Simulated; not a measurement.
# CH8AlBSi: the cost of one run

The runs use an electronic-structure code, Gaussian basis; the settings change from run to run.

1 further run of the same task is left out (it didn't finish).

## Step 1: The molecule

The structure was relaxed beforehand with PBE0-D4 in a triple-zeta def2 set.

12 atoms, charge 0, spin multiplicity 1.

Atoms are counted from 1 here; the program's logs count them from 0.

Bond lengths: C1–B2 1.558 Å, C1–H5 1.105 Å, C1–H6 1.091 Å, C1–H7 1.094 Å, B2–Al3 2.123 Å, B2–H8 1.207 Å, Al3–Si4 2.468 Å, Al3–H9 1.598 Å, Si4–H10 1.492 Å, Si4–H11 1.494 Å, Si4–H12 1.493 Å. Angles: B2–C1–H5 103.2°, B2–C1–H6 117.4°, B2–C1–H7 113.8°, H5–C1–H6 106.6°, H5–C1–H7 104.8°, H6–C1–H7 109.8°, C1–B2–Al3 126.9°, C1–B2–H8 115.5°, Al3–B2–H8 117.4°, B2–Al3–Si4 121.9°, B2–Al3–H9 122.0°, Si4–Al3–H9 116.1°, Al3–Si4–H10 113.5°, Al3–Si4–H11 110.6°, Al3–Si4–H12 111.8°, H10–Si4–H11 106.8°, H10–Si4–H12 107.1°, H11–Si4–H12 106.8°.

## Step 2: PBE/def2-TZVPD

This run has D3(BJ) with three-body dispersion.

Input file in.yaml:

```yaml
crystal:
  periodic: [false, false, false]
  atoms:
    - {symbol: C, position_ang: [-2.174414, 0.951657, -0.317550]}
    - {symbol: B, position_ang: [-1.175922, 0.479230, 0.781191]}
    - {symbol: Al, position_ang: [0.270309, -1.065927, 0.610669]}
    - {symbol: Si, position_ang: [2.500343, -0.663372, -0.366214]}
    - {symbol: H, position_ang: [-1.674233, 1.837152, -0.749415]}
    - {symbol: H, position_ang: [-2.369082, 0.268955, -1.145836]}
    - {symbol: H, position_ang: [-3.120720, 1.330317, 0.079726]}
    - {symbol: H, position_ang: [-1.179635, 1.127991, 1.799054]}
    - {symbol: H, position_ang: [-0.014472, -2.552283, 1.122256]}
    - {symbol: H, position_ang: [2.739825, 0.762849, -0.732580]}
    - {symbol: H, position_ang: [2.680078, -1.465918, -1.613470]}
    - {symbol: H, position_ang: [3.594823, -1.065750, 0.566170]}
basis:
  gaussian: {orbitals: def2-TZVPD}
hamiltonian: {xc: {name: PBE}, dispersion: d3bjatm}
output: {forces: true}
```

Run with:

```sh
$ dft run in.yaml --threads 2 --pin off --events-out ev --progress --plain --max-ram 4352MiB
```

**Question.** How long does this run take on 2 threads of AMD EPYC, shared host, and how much memory does it need?

About 13 s, with a peak of 0.3 GiB.
